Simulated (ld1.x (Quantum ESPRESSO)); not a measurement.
# Pseudopotential generation for Er: PAW, LDA (PW92)

Task: generate the file, and judge it by its errors in other configurations, its logarithmic derivatives, its ghosts and its cutoff.

The numbers are computed with ld1.x (Quantum ESPRESSO) 7.5 (LDA (PW92), scalar-relativistic, spin-unpolarised reference atom).

**1. Settings**

Typed settings, in words:

```
element                 : erbium (Er, Z = 68)
type                    : PAW
frozen core             : [Kr] 4d10
valence charge          : 22
reference configuration : 4f12 5s2 5p6 5d0 6s2 6p0
partial waves           : 5s (bound): rcut 1.60, rcutus 1.85 bohr; 6s (bound): rcut 1.60, rcutus 1.85 bohr; 5p (bound): rcut 2.00, rcutus 2.65 bohr; 6p (bound, empty): rcut 2.00, rcutus 2.65 bohr; 5d (bound, empty): rcut 2.00, rcutus 2.65 bohr; 5d channel at 2 Ry: rcut 2.00, rcutus 2.65 bohr; 4f (bound): rcut 0.65, rcutus 0.85 bohr; 4f channel at 2.55 Ry: rcut 0.65, rcutus 0.85 bohr
local potential         : all-electron potential smoothed inside 1.10 bohr (lloc = -1)
core correction         : Bessel-smoothed model core inside 0.40 bohr
augmentation charge     : BESSEL, radius 0.55 bohr
```

An earlier all-electron run gives the scale for the radii.

All-electron outer shells of the reference configuration (LDA (PW92), scalar-relativistic, ld1.x):

```
shell  level (eV)  outermost node (bohr)  outermost maximum (bohr)
   4p     -313.93                   0.27                      0.49
   4d     -165.20                   0.25                      0.51
   5s      -52.02                   0.60                      1.11
   5p      -26.53                   0.65                      1.28
   6s       -3.99                   1.52                      3.30
   4f       -3.36                      –                      0.51
   6p       -1.18                   1.87                      4.74
   5d       -1.08                   0.73                      2.13
```

**2. The generation run**

Er.in

```
 &input
   title='Er', zed=68., rel=1, dft='PW', iswitch=3,
   config='[Xe] 4f12 5d0 6s2 6p0',
   nld=4, rlderiv=2.90, eminld=-6.0, emaxld=5.0, deld=0.02
 /
 &inputp
   pseudotype=3, lpaw=.true., tm=.true., lloc=-1, rcloc=1.10,
   nlcc=.true., new_core_ps=.true., rcore=0.40,
   which_augfun='BESSEL', rmatch_augfun=0.55,
   file_pseudopw='Er.UPF', file_wfcaegen='ae.wfc', file_wfcncgen='nc.wfc', file_beta='beta', file_chi='chi', file_wfcusgen='us.wfc'
 /
8
5S  1  0   2.00   0.00  1.60  1.85  0.0
6S  2  0   2.00   0.00  1.60  1.85  0.0
5P  2  1   6.00   0.00  2.00  2.65  0.0
6P  3  1   0.00   0.00  2.00  2.65  0.0
5D  3  2   0.00   0.00  2.00  2.65  0.0
5D  3  2   0.00   2.00  2.00  2.65  0.0
4F  4  3  12.00   0.00  0.65  0.85  0.0
4F  4  3   0.00   2.55  0.65  0.85  0.0
 &test
   configts(1)='4f12 5s2 5p6 5d0 6s2 6p0'
 /
```

On the command line:

```sh
$ ld1.x < Er.in > Er.out
```

Output in Er.out (without the banner and most projector matrices):

```text
     Program LD1 v.7.5
     --------------------------- All-electron run ----------------------------

     Er
     scalar relativistic calculation

     atomic number is 68.00
     dft =PW   lsd =0 sic =0 latt =0  beta=0.20 tr2=1.0E-14
     Exchange-correlation= PW
                           (   1   4   0   0   0   0   0)
     mesh =1267 r(mesh) = 100.03222 a.u. xmin = -7.00 dx = 0.01250
     1 Ry =  13.60569312 eV, c = 137.03599908

     n l     nl                  e(Ry)          e(Ha)          e(eV)
     1 0     1S 1( 2.00)     -4213.3430     -2106.6715    -57325.4523
     2 0     2S 1( 2.00)      -707.9059      -353.9529     -9631.5498
     2 1     2P 1( 6.00)      -626.3537      -313.1768     -8521.9759
     3 0     3S 1( 2.00)      -158.5735       -79.2868     -2157.5024
     3 1     3P 1( 6.00)      -133.7693       -66.8847     -1820.0246
     4 0     4S 1( 2.00)       -31.2352       -15.6176      -424.9764
     4 1     4P 1( 6.00)       -23.0735       -11.5367      -313.9309
     3 2     3D 1(10.00)      -102.6669       -51.3335     -1396.8545
     5 0     5S 1( 2.00)        -3.8237        -1.9118       -52.0237
     5 1     5P 1( 6.00)        -1.9498        -0.9749       -26.5290
     4 2     4D 1(10.00)       -12.1420        -6.0710      -165.2007
     4 3     4F 1(12.00)        -0.2467        -0.1234        -3.3571
     5 2     5D 1( 0.00)        -0.0793        -0.0396        -1.0783
     6 0     6S 1( 2.00)        -0.2929        -0.1465        -3.9857
     6 1     6P 1( 0.00)        -0.0869        -0.0434        -1.1821

     final scf error:  4.7E-16 reached in  33 iterations

     Etot =  -26156.218164 Ry,  -13078.109082 Ha, -355873.477591 eV

     Ekin =   28354.541356 Ry,   14177.270678 Ha,  385783.188329 eV
     Encl =  -64212.190631 Ry,  -32106.095316 Ha, -873651.360484 eV
     Eh   =   10240.155640 Ry,    5120.077820 Ha,  139324.415163 eV
     Exc  =    -538.724528 Ry,    -269.362264 Ha,   -7329.720600 eV

     normalization and overlap integrals

     s(1S/1S) =  1.000000  <r> =   0.0204  <r2> =    0.0006  r(max) =   0.0128
     s(2S/2S) =  1.000000  <r> =   0.0865  <r2> =    0.0088  r(max) =   0.0728
     s(2P/2P) =  1.000000  <r> =   0.0767  <r2> =    0.0072  r(max) =   0.0596
     s(3S/3S) =  1.000000  <r> =   0.2256  <r2> =    0.0581  r(max) =   0.2081
     s(3P/3P) =  1.000000  <r> =   0.2247  <r2> =    0.0585  r(max) =   0.2030
     s(4S/4S) =  1.000000  <r> =   0.5084  <r2> =    0.2919  r(max) =   0.4750
     s(4P/4P) =  1.000000  <r> =   0.5394  <r2> =    0.3312  r(max) =   0.4931
     s(3D/3D) =  1.000000  <r> =   0.2039  <r2> =    0.0488  r(max) =   0.1662
     s(5S/5S) =  1.000000  <r> =   1.2525  <r2> =    1.7697  r(max) =   1.1113
     s(5P/5P) =  1.000000  <r> =   1.4986  <r2> =    2.5675  r(max) =   1.2751
     s(4D/4D) =  1.000000  <r> =   0.5840  <r2> =    0.3963  r(max) =   0.5120
     s(4F/4F) =  1.000001  <r> =   0.8323  <r2> =    0.9759  r(max) =   0.5056
     s(5D/5D) =  1.000000  <r> =   3.5344  <r2> =   16.2915  r(max) =   2.1287
     s(6S/6S) =  1.000000  <r> =   3.9623  <r2> =   17.9335  r(max) =   3.2969
     s(6P/6P) =  1.000000  <r> =   5.7727  <r2> =   38.5593  r(max) =   4.7374

     ------------------------ End of All-electron run ------------------------

     --------------------- Generating PAW atomic setup --------------------

      Generating local potential from pseudized AE potential:
      Matching radius rcloc =   1.1000

      Local pseudo, rcloc= 1.111 Estimated cut-off energy=    20.19 Ry

      Computing core charge for nlcc:

       r > 0.40 : true rho core
      Core charge pseudized with two Bessel functions
      Integrated core pseudo-charge :  23.22
      Wfc-us  5S rcutus= 1.832  Estimated cut-off energy=    15.96 Ry
      Wfc-us  6S rcutus= 1.832  Estimated cut-off energy=    31.06 Ry
      Wfc-us  5P rcutus= 2.666  Estimated cut-off energy=    12.19 Ry
      Wfc-us  6P rcutus= 2.666  Estimated cut-off energy=    22.89 Ry
      Wfc-us  5D rcutus= 2.666  Estimated cut-off energy=    15.80 Ry
      Wfc-us  5D rcutus= 2.666  Estimated cut-off energy=    29.26 Ry
      Wfc-us  4F rcutus= 0.844  Estimated cut-off energy=   219.27 Ry
      Wfc-us  4F rcutus= 0.844  Estimated cut-off energy=   237.77 Ry

     Required augmentation: BESSEL   radius:    0.550000
     Suggested rho cutoff for augmentation: 507.68 Ry

     Estimated PAW energy = -869.619036 Ryd

     The PAW screened D coefficients
    19.69418     6.96740     0.00000     0.00000     0.00000     0.00000
     0.00000     0.00000
     6.96740     2.46813     0.00000     0.00000     0.00000     0.00000
     0.00000     0.00000
     0.00000     0.00000     0.27280     1.52024     0.00000     0.00000
     0.00000     0.00000
     0.00000     0.00000     1.52024     1.27693     0.00000     0.00000
     0.00000     0.00000
     0.00000     0.00000     0.00000     0.00000     0.09835     0.42934
     0.00000     0.00000
     0.00000     0.00000     0.00000     0.00000     0.42934     0.57649
     0.00000     0.00000
     0.00000     0.00000     0.00000     0.00000     0.00000     0.00000
    -7.14901    -4.39819
     0.00000     0.00000     0.00000     0.00000     0.00000     0.00000
    -4.39819    -2.67036

     The PAW descreened D coefficients (US)
   -18.20892    -6.53732     0.00000     0.00000     0.00000     0.00000
     0.00000     0.00000
    -6.53732    -2.39639     0.00000     0.00000     0.00000     0.00000
     0.00000     0.00000
     0.00000     0.00000    23.27018    -8.17466     0.00000     0.00000
     0.00000     0.00000
     0.00000     0.00000    -8.17466    -9.33947     0.00000     0.00000
     0.00000     0.00000
     0.00000     0.00000     0.00000     0.00000     2.91519    -2.75287
     0.00000     0.00000
     0.00000     0.00000     0.00000     0.00000    -2.75287   -14.22600
     0.00000     0.00000
     0.00000     0.00000     0.00000     0.00000     0.00000     0.00000
     6.65485     5.17321
     0.00000     0.00000     0.00000     0.00000     0.00000     0.00000
     5.17321     4.13166

     ------------------- End of pseudopotential generation -------------------

     [... the all-electron block is printed once more ...]


     Computing logarithmic derivative in   2.89146
     Computing logarithmic derivative in   2.89146
     Computing the partial wave expansion
     R is outside the sphere for l=    0 j= 0.00
     R is outside the sphere for l=    0 j= 0.00
     R is outside the sphere for l=    1 j= 0.00
     R is outside the sphere for l=    1 j= 0.00
     R is outside the sphere for l=    2 j= 0.00
     R is outside the sphere for l=    2 j= 0.00
     R is outside the sphere for l=    3 j= 0.00
     R is outside the sphere for l=    3 j= 0.00

     ---------------------- Testing the pseudopotential ----------------------

     Er
     scalar relativistic calculation

     atomic number is 68.00   valence charge is 22.00
     dft = SLA  PW   NOGX NOGC   lsd =0 sic =0 latt =0  beta=0.20 tr2=1.0E-14
     mesh =1267 r(mesh) = 100.03222 xmin = -7.00 dx = 0.01250

     n l     nl             e AE (Ry)        e PS (Ry)    De AE-PS (Ry)
     4 3     4F   1(12.00)       -0.24675       -0.24692        0.00017
     1 0     5S   1( 2.00)       -3.82367       -3.82375        0.00008
     2 1     5P   1( 6.00)       -1.94984       -1.94997        0.00013
     3 2     5D   1( 0.00)       -0.07925       -0.07933        0.00007
     2 0     6S   1( 2.00)       -0.29294       -0.29299        0.00004
     3 1     6P   1( 0.00)       -0.08688       -0.08691        0.00004

     eps = 1.3E-15  iter = 28

     Etot =  -26156.218164 Ry,  -13078.109082 Ha, -355873.477591 eV
     Etotps =  -869.618855 Ry,    -434.809427 Ha,  -11831.767273 eV

     Ekin =     718.357730 Ry,     359.178865 Ha,    9773.754827 eV
     Encl =   -1422.871705 Ry,    -711.435853 Ha,  -19359.155775 eV
     Ehrt =     373.619151 Ry,     186.809576 Ha,    5083.347514 eV
     Ecxc =    -538.724031 Ry,    -269.362015 Ha,   -7329.713839 eV
     (Ecc =     -85.039985 Ry,     -42.519993 Ha,   -1157.027940 eV)

     ---------------------- End of pseudopotential test ----------------------
```

It took 3.9 s on 1 thread of Intel Xeon Platinum 8488C, shared host. (Generation and the later configuration tests together.)

All-electron and pseudo partial waves u(r) = r·R(r), from the program's wave files:

```tsv
r (bohr)	6p AE	6p PS
0.132	0.0560	0.0185
0.265	-0.0094	0.0716
0.398	-0.0989	0.1509
0.530	-0.0674	0.2433
0.663	0.0173	0.3358
0.795	0.0969	0.4134
0.928	0.1509	0.4657
1.060	0.1756	0.4852
1.193	0.1762	0.4700
1.325	0.1586	0.4233
1.458	0.1284	0.3513
1.590	0.0906	0.2646
1.723	0.0481	0.1717
1.855	0.0039	0.0829
1.988	-0.0407	0.0029
2.120	-0.0840	-0.0640
2.252	-0.1255	-0.1186
2.385	-0.1650	-0.1636
2.518	-0.2018	-0.2017
2.650	-0.2356	-0.2356
2.782	-0.2666	-0.2666
2.915	-0.2951	-0.2951
3.048	-0.3208	-0.3208
3.180	-0.3437	-0.3437
3.312	-0.3641	-0.3641
3.445	-0.3821	-0.3821
```

[end of part 1 of 2]
